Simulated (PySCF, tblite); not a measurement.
# C₈H₉PSe: geometry, infrared bands and NMR shifts

Aim: predict the infrared bands and NMR shifts of C₈H₉PSe (`C=C[P@H](=[Se])c1ccccc1`).

The runs use tblite 0.8.0 and PySCF 2.14.0, with density-fitted response routines of our own; the level of theory stands in each step. All values are computed, except where a source is named. Atoms count from 0, in the outputs and in this text.

**1. Starting geometry**

19 atoms, charge 0, multiplicity 1; geometry from: force field or distance geometry start.

Bonds of the start (Å): C0–C1 1.34, C1–P2 1.77, P2–Se3 2.06, P2–C4 1.81, C4–C5 1.41, C5–C6 1.39, C6–C7 1.39, C7–C8 1.38, C8–C9 1.38, C9–C4 1.38, C0–H10 1.08, C0–H11 1.08, C1–H12 1.09, P2–H13 1.42, C5–H14 1.08, C6–H15 1.06, C7–H16 1.07, C8–H17 1.10, C9–H18 1.06.

**2. Relaxing the molecule with GFN2-xTB**

What the job is given:

```
{"job": {"kind": "relax", "xc": "GFN2-xTB", "basis": "xTB"}, "charge": 0, "multiplicity": 1}
C      3.367800     0.262700    -0.975400
C      2.398500     0.693900    -0.163700
P      1.410600    -0.352400     0.862400
Se     1.861500    -2.323200     1.248600
C     -0.338100    -0.203700     0.428800
C     -0.632900     0.421300    -0.794600
C     -1.953300     0.578200    -1.207700
C     -2.946300     0.091400    -0.361700
C     -2.658400    -0.534200     0.836300
C     -1.346900    -0.680700     1.242600
H      3.613200    -0.786600    -1.100300
H      3.924900     0.976800    -1.561400
H      2.242500     1.773700    -0.114800
H      1.560000     0.106400     2.199700
H      0.154700     0.806300    -1.432800
H     -2.182600     1.056700    -2.126100
H     -3.976700     0.184900    -0.636600
H     -3.449700    -0.919200     1.491700
H     -1.058600    -1.142900     2.157200
```

Started as:

```console
OMP_NUM_THREADS=1 python probes_run.py task.json out
```

The driver reads the jobs from task.json and runs them one after another.

Output:

```text
step      E/eV     max force
  0    -744.84827    2.061
  1    -744.98956    1.064
  2    -745.05530    0.798
  3    -745.11129    0.740
  4    -745.15556    0.605
  5    -745.17839    0.382
  6    -745.19654    0.338
  7    -745.21038    0.378
  8    -745.22075    0.331
  9    -745.22804    0.188
 10    -745.23303    0.172
 11    -745.23716    0.208
 12    -745.23970    0.132
 13    -745.24111    0.090
 14    -745.24231    0.088
 15    -745.24384    0.156
 16    -745.24578    0.166
 17    -745.24783    0.105
 18    -745.24959    0.097
 19    -745.25105    0.109
 20    -745.25236    0.136
 21    -745.25347    0.105
 22    -745.25432    0.060
 23    -745.25494    0.056
 24    -745.25534    0.056
 25    -745.25560    0.040
 26    -745.25578    0.030
 27    -745.25593    0.040
 28    -745.25609    0.042
 29    -745.25622    0.028
 30    -745.25633    0.027
 31    -745.25643    0.024
 32    -745.25654    0.029
 33    -745.25668    0.036
 34    -745.25683    0.036
 35    -745.25699    0.027
 36    -745.25717    0.030
 37    -745.25737    0.037
 38    -745.25759    0.048
 39    -745.25781    0.044
 40    -745.25802    0.036
 41    -745.25827    0.040
 42    -745.25856    0.051
 43    -745.25887    0.052
 44    -745.25915    0.036
 45    -745.25943    0.046
 46    -745.25978    0.049
 47    -745.26016    0.050
 48    -745.26049    0.047
 49    -745.26075    0.036
 50    -745.26098    0.040
 51    -745.26129    0.046
 52    -745.26163    0.040
 53    -745.26191    0.035
 54    -745.26211    0.029
 55    -745.26230    0.040
 56    -745.26251    0.046
 57    -745.26274    0.033
 58    -745.26295    0.032
 59    -745.26314    0.029
 60    -745.26334    0.039
 61    -745.26353    0.035
 62    -745.26367    0.028
 63    -745.26379    0.029
 64    -745.26394    0.027
 65    -745.26417    0.043
 66    -745.26447    0.046
 67    -745.26482    0.044
 68    -745.26521    0.043
 69    -745.26567    0.047
 70    -745.26627    0.067
 71    -745.26704    0.086
 72    -745.26798    0.085
 73    -745.26907    0.091
 74    -745.27014    0.102
 75    -745.27067    0.126
 76    -745.27193    0.072
 77    -745.27273    0.052
 78    -745.27364    0.045
 79    -745.27407    0.047
 80    -745.27455    0.053
 81    -745.27521    0.045
 82    -745.27583    0.053
 83    -745.27624    0.049
 84    -745.27652    0.034
 85    -745.27679    0.033
 86    -745.27706    0.027
 87    -745.27726    0.026
 88    -745.27740    0.023
 89    -745.27746    0.016
 90    -745.27753    0.014
 91    -745.27759    0.017
 92    -745.27767    0.020
 93    -745.27776    0.019
 94    -745.27786    0.020
 95    -745.27798    0.022
 96    -745.27809    0.022
 97    -745.27818    0.025
 98    -745.27826    0.024
 99    -745.27839    0.031
100    -745.27858    0.045
101    -745.27879    0.043
102    -745.27893    0.027
103    -745.27902    0.021
104    -745.27907    0.019
105    -745.27915    0.020
106    -745.27926    0.022
107    -745.27941    0.027
108    -745.27954    0.023
109    -745.27962    0.016
110    -745.27966    0.017
111    -745.27968    0.015
112    -745.27971    0.014
113    -745.27975    0.016
114    -745.27980    0.015
115    -745.27985    0.017
116    -745.27990    0.017
117    -745.27997    0.020
118    -745.28005    0.023
119    -745.28014    0.021
120    -745.28021    0.021
121    -745.28027    0.021
122    -745.28033    0.017
123    -745.28040    0.025
124    -745.28048    0.032
125    -745.28057    0.033
126    -745.28066    0.027
127    -745.28078    0.028
128    -745.28089    0.030
129    -745.28100    0.029
130    -745.28109    0.030
131    -745.28119    0.028
132    -745.28133    0.033
133    -745.28150    0.029
134    -745.28163    0.023
135    -745.28173    0.024
136    -745.28181    0.021
137    -745.28189    0.016
138    -745.28196    0.015
139    -745.28200    0.018
140    -745.28205    0.019
141    -745.28208    0.012
142    -745.28210    0.009
```

Hardware: 1 thread of Arm Neoverse V1, shared host.

Step by step: (not every step is listed)

```csv
step,energy from step 0 (eV),largest force (eV/Å)
0,0.0000,2.0608
1,-0.1413,1.0637
2,-0.2070,0.7981
3,-0.2630,0.7400
4,-0.3073,0.6048
5,-0.3301,0.3820
6,-0.3483,0.3375
7,-0.3621,0.3775
8,-0.3725,0.3308
20,-0.4041,0.1364
32,-0.4083,0.0287
44,-0.4109,0.0359
56,-0.4142,0.0456
68,-0.4169,0.0432
80,-0.4263,0.0527
92,-0.4294,0.0201
104,-0.4308,0.0187
116,-0.4316,0.0173
128,-0.4326,0.0300
137,-0.4336,0.0160
138,-0.4337,0.0152
139,-0.4337,0.0175
140,-0.4338,0.0186
141,-0.4338,0.0122
142,-0.4338,0.0090
```

Distances of close pairs at the start and the end, largest changes first:

```csv
bond,before (Å),after (Å),change (Å)
C1–P2,1.767,1.814,+0.047
P2–Se3,2.058,2.079,+0.021
P2–H13,1.422,1.401,-0.020
C6–H15,1.061,1.080,+0.019
C9–H18,1.065,1.082,+0.018
C8–H17,1.097,1.080,-0.017
C4–C5,1.405,1.390,-0.016
C0–C1,1.336,1.322,-0.014
```

The final coordinates are the input of the step that follows.

**3. Harmonic vibrations with GFN2-xTB**

What the job is given:

```
{"job": {"kind": "ir", "xc": "GFN2-xTB", "basis": "xTB"}, "charge": 0, "multiplicity": 1}
C      3.382205     0.575690    -0.731142
C      2.377504     0.733614     0.113817
P      1.415180    -0.692945     0.687707
Se     2.041283    -2.559492     0.019791
C     -0.315606    -0.284575     0.330096
C     -0.669251    -0.017451    -0.986882
C     -1.992493     0.222313    -1.305941
C     -2.959873     0.185690    -0.313469
C     -2.607826    -0.096014     0.996711
C     -1.285112    -0.337507     1.322366
H      3.647913    -0.411766    -1.081845
H      3.973366     1.399934    -1.095593
H      2.069762     1.699741     0.494113
H      1.443994    -0.508157     2.076444
H      0.100162    -0.005212    -1.748181
H     -2.271402     0.432857    -2.327549
H     -3.993657     0.371561    -0.563612
H     -3.365931    -0.131952     1.765019
H     -1.000021    -0.567078     2.340687
```

Output:

```text
mode    cm-1     km/mol
  1      13.8      0.67
  2      55.9      2.08
  3      66.2      0.60
  4     133.5      1.38
  5     136.6      0.69
  6     200.7      1.91
  7     251.7      1.71
  8     353.1      3.91
  9     360.6      0.11
 10     382.4      5.95
 11     435.6      5.99
 12     509.4     16.51
 13     535.1     33.95
 14     584.8      0.21
 15     654.7      1.61
 16     693.2     29.97
 17     702.5     11.53
 18     735.8     17.43
 19     819.9    304.86
 20     839.7     94.25
 21     871.7      0.80
 22     897.3      0.77
 23     904.8      9.31
 24     924.2      0.03
 25     933.7      0.01
 26     972.0      8.04
 27     976.5     30.16
 28     999.3     24.48
 29    1076.3      0.09
 30    1112.9      2.59
 31    1118.2     14.81
 32    1180.1      0.06
 33    1188.9      0.42
 34    1210.5     10.64
 35    1269.1      5.26
 36    1321.1      0.81
 37    1372.1     14.90
 38    1424.6      6.37
 39    1449.3      0.39
 40    1581.5      0.55
 41    1583.6      0.89
 42    1651.2      3.54
 43    2183.9    212.67
 44    3028.1     14.11
 45    3054.3     12.09
 46    3055.5     14.47
 47    3062.0      1.71
 48    3082.3      1.98
 49    3088.7     41.33
 50    3097.9     47.08
 51    3110.7     20.71
```

The strongest bands and the atoms that carry them (share of the mass-weighted mode):

```csv
cm⁻¹,km/mol,atoms
535,34.0,"C1 26 %, H11 20 %, H10 14 %, P2 11 %"
693,30.0,"P2 22 %, C1 17 %"
820,304.9,"H13 73 %, P2 13 %"
840,94.2,H13 83 %
976,30.2,"H12 22 %, H11 16 %, H10 13 %"
2184,212.7,H13 97 %
3089,41.3,"H15 49 %, H17 39 %"
3098,47.1,"H16 49 %, H15 27 %, H17 15 %"
```

**4. Nuclear shieldings: PBE0/pcSseg-1**

Same as in step 3 but for these lines:

```diff
@@ -1,2 +1,2 @@
-{"job": {"kind": "ir", "xc": "GFN2-xTB", "basis": "xTB"}, "charge": 0, "multiplicity": 1}
+{"job": {"kind": "nmr", "xc": "PBE0", "basis": "pcSseg-1"}, "charge": 0, "multiplicity": 1}
 C      3.382205     0.575690    -0.731142
```

With the program's defaults for keys left out, this is: GIAO PBE0/pcSseg-1 NMR shielding, non-relativistic, gas phase.

Output:

```text
coarse grid: 77432 points
cycle   1  E = -3052.0028134454  dE =  7.563e-01  |g| = 7.513e-01  |ddm| = 4.542e+00
cycle   2  E = -3051.9708051797  dE =  3.201e-02  |g| = 6.119e-01  |ddm| = 1.767e+00
cycle   3  E = -3052.0424038893  dE = -7.160e-02  |g| = 3.241e-01  |ddm| = 1.410e+00
cycle   4  E = -3052.0703030962  dE = -2.790e-02  |g| = 8.041e-02  |ddm| = 5.228e-01
cycle   5  E = -3052.0717566085  dE = -1.454e-03  |g| = 2.613e-02  |ddm| = 1.039e-01
cycle   6  E = -3052.0719130600  dE = -1.565e-04  |g| = 5.387e-03  |ddm| = 2.829e-02
cycle   7  E = -3052.0719195118  dE = -6.452e-06  |g| = 2.192e-03  |ddm| = 9.286e-03
final grid: 163016 points
cycle   8  E = -3052.0719371957  dE =  2.363e-06  |g| = 3.669e-03  |ddm| = 7.951e-03
cycle   9  E = -3052.0719295533  dE =  7.642e-06  |g| = 6.417e-03  |ddm| = 1.142e-02
cycle  10  E = -3052.0719410327  dE = -1.148e-05  |g| = 3.180e-04  |ddm| = 6.947e-03
cycle  11  E = -3052.0719410612  dE = -2.850e-08  |g| = 6.481e-05  |ddm| = 4.981e-04
cycle  12  E = -3052.0719410619  dE = -7.017e-10  |g| = 1.356e-05  |ddm| = 6.186e-05
converged SCF energy = -3052.0719410619

GIAO shielding tensors (ppm)
atom      isotropic    diamagn.    paramagn.     s11        s22        s33       span
  0 C       39.465     251.374    -211.910    -87.234     24.047    181.581    268.815
  1 C       48.625     264.022    -215.397    -64.499     52.530    157.844    222.343
  2 P      308.613     965.504    -656.891    229.557    255.184    441.097    211.540
  3 Se    2210.854    3000.796    -789.942   1944.592   2170.852   2517.118    572.526
  4 C       43.512     270.938    -227.426    -42.863      5.248    168.152    211.014
  5 C       49.126     252.543    -203.417    -63.258     27.762    182.873    246.131
  6 C       51.948     254.145    -202.198    -58.573     35.221    179.195    237.768
  7 C       50.120     254.201    -204.080    -60.240     31.812    178.790    239.031
  8 C       53.231     253.894    -200.663    -55.077     36.603    178.167    233.244
  9 C       51.771     251.170    -199.399    -55.186     39.499    171.000    226.187
 10 H       24.310      30.360      -6.049     19.826     22.099     31.007     11.181
 11 H       24.749      27.469      -2.720     21.942     24.623     27.682      5.740
 12 H       25.041      32.965      -7.924     22.636     24.024     28.463      5.827
 13 H       23.869      29.100      -5.231     19.294     20.331     31.982     12.688
 14 H       23.921      33.903      -9.982     19.500     21.192     31.072     11.572
 15 H       23.976      30.937      -6.961     20.380     24.103     27.445      7.066
 16 H       23.985      29.153      -5.168     20.619     24.782     26.554      5.936
 17 H       24.021      29.523      -5.502     20.512     24.592     26.960      6.448
 18 H       23.851      32.595      -8.745     20.056     22.408     29.088      9.031
```

It took 86 s on 1 thread of Arm Neoverse V1, shared host; peak memory 1.1 GiB.

The references, computed at this level on geometries of the same kind, shield at (ppm): ¹H TMS 31.72, ¹³C TMS 186.9, ³¹P H3PO4 318.4, ⁷⁷Se Me2Se 1758. Their shielding less the atom's gives the shift. The references are single molecules in the gas phase, so shifts against H2O, NH3, PH3, H3PO4 or CFCl3 are not on the usual liquid scales and can be off by tens of ppm. Atoms listed in one row are averaged.

```csv
atoms,environment,σ (ppm),δ (ppm)
C0,terminal =CH2 carbon,39.5,147.5
C4,substituted aromatic carbon,43.5,143.4
C1,alkene CH,48.6,138.3
C7,aromatic CH,50.1,136.8
"C5, C9",aromatic CH,50.4,136.5
"C6, C8",aromatic CH,52.6,134.3
H13,"hydrogen on a phosphorus bonded to 2 C, Se",23.87,7.85
"H14, H18",hydrogen on an aromatic CH,23.89,7.83
H16,hydrogen on an aromatic CH,23.99,7.73
"H15, H17",hydrogen on an aromatic CH,24.00,7.72
H10,hydrogen on a terminal =CH2 carbon,24.31,7.41
H11,hydrogen on a terminal =CH2 carbon,24.75,6.97
H12,hydrogen on an alkene CH,25.04,6.68
P2,"phosphorus bonded to 2 C, Se, H",308.6,9.8
Se3,selenium bonded to P,2211,-453
```

The run also stored atomic charges by several schemes (e):

```csv
atoms,Mulliken,IAO,Hirshfeld,ESP fit
C0,-0.08,-0.26,-0.06,-0.28
C1,-0.44,-0.40,-0.10,-0.02
P2,0.59,0.89,0.29,-0.30
Se3,-0.42,-0.54,-0.30,-0.23
C4,-0.45,-0.24,-0.05,0.30
"C5, C9",0.01,-0.14,-0.04,-0.28
"C6, C8",-0.07,-0.15,-0.04,-0.05
C7,-0.07,-0.14,-0.04,-0.21
```

Mayer bond orders: C0–C1 1.96, C1–P2 0.90, P2–Se3 1.61, P2–C4 0.88, C4–C5 1.39, C5–C6 1.46, C6–C7 1.42, C7–C8 1.44, C8–C9 1.44, C9–C4 1.41.

Ring of atoms C4, C5, C6, C7, C8, C9: NICS(0) -8.2, NICS(1) -11.2, NICS(1)zz -27.9 ppm (means of both faces).

Orbitals, density, ELF and potential are computed afterwards from the orbital file.

Frontier orbitals at PBE0/pcSseg-1, with the share of their density that lies nearest to each atom:

```csv
orbital,energy (eV),lies on
HOMO,-6.07,Se3 80 %
LUMO,-1.15,"C4, C7 about 17 % each; C0, C5, C9 about 8 % each"
```

ELF in a plane through or near 10 of the atoms.

Values, 10 rows by 14 columns:
```
0.00 0.00 0.00 0.00 0.00 0.00 0.00 0.00 0.00 0.00 0.00 0.00 0.00 0.00
0.00 0.00 0.00 0.00 0.00 0.00 0.00 0.00 0.00 0.02 0.00 0.00 0.00 0.00
0.00 0.00 0.00 0.00 0.00 0.00 0.05 0.01 0.69 0.99 0.15 0.00 0.00 0.00
0.00 0.00 0.14 0.25 0.36 0.03 0.84 0.63 0.58 0.71 0.07 0.84 0.02 0.00
0.00 0.01 0.35 0.52 0.75 0.44 0.09 0.49 0.75 0.86 0.38 1.00 0.40 0.00
0.00 0.00 0.20 0.59 0.61 0.92 0.70 0.13 0.41 0.51 0.74 0.02 0.00 0.00
0.00 0.00 0.04 0.22 0.21 0.43 0.48 0.39 0.75 0.84 0.97 0.95 0.00 0.00
0.00 0.00 0.00 0.00 0.03 0.99 0.99 0.31 1.00 0.29 0.27 0.40 0.00 0.00
0.00 0.00 0.00 0.00 0.00 0.37 0.27 0.01 0.68 0.03 0.00 0.00 0.00 0.00
0.00 0.00 0.00 0.00 0.00 0.00 0.00 0.00 0.00 0.00 0.00 0.00 0.00 0.00
```
The map spans 13.4 Å across and 10.3 Å up, centred on the molecule. Atoms in the plane (x, y in Å): C0 (-3.4, 0.6), C4 (0.3, -0.4), C6 (1.9, 1.5), C7 (2.9, 0.6), C8 (2.7, -0.8), C9 (1.4, -1.2), H13 (-1.3, -2.3), H16 (3.9, 1.0), H17 (3.5, -1.4), H18 (1.2, -2.3).

On the surface of density 0.002 e/bohr³ the electrostatic potential runs from -1.40 V near Se3 to 1.16 V near H12.

**5. Outcome**

| quantity | value |
| --- | --- |
| strongest single infrared mode (GFN2-xTB) | 820 cm⁻¹, 305 km/mol |
| zero-point energy (GFN2-xTB) | 87.6 kcal/mol |
| ¹³C shifts against TMS (PBE0/pcSseg-1, means over atoms taken as alike) | 147.5, 143.4, 138.3, 136.8, 136.5, 134.3 ppm |
| ¹H shifts against TMS (PBE0/pcSseg-1, means over atoms taken as alike) | 7.85, 7.83, 7.73, 7.72, 7.41, 6.97, 6.68 ppm |
| ³¹P shifts against H3PO4 (PBE0/pcSseg-1) | 9.8 ppm |
| ⁷⁷Se shifts against Me2Se (PBE0/pcSseg-1) | -453 ppm |
| surface potential, least and greatest | -1.40 V and 1.16 V |

In words: The optimisation took 142 steps and gained 0.434 eV; among the close pairs (by a distance rule), C1–P2 changed most, from 1.767 to 1.814 Å. All 51 modes are real, so the xTB geometry is a minimum. The strongest single mode, at 820 cm⁻¹, moves mainly H13. GFN2-xTB is a fitted tight-binding method: band positions and strengths are rough. Its intensities can rank the bands wrongly. C0 (terminal =CH2 carbon) lies farthest downfield among carbon, at 147.5 ppm; the olefinic region. At PBE0/pcSseg-1: The largest span, 573 ppm, is at Se3, where the paramagnetic term is -790 ppm. NICS(1)zz of -28 ppm above the planar ring from C4 marks a diatropic (aromatic) ring current. By nearest atom (PBE0/pcSseg-1), the HOMO sits on Se3 80 % and the LUMO on C4, C7 about 17 % each; C0, C5, C9 about 8 % each. Spin-orbit coupling is left out, which matters for shieldings and couplings at and beside the heavy atoms.
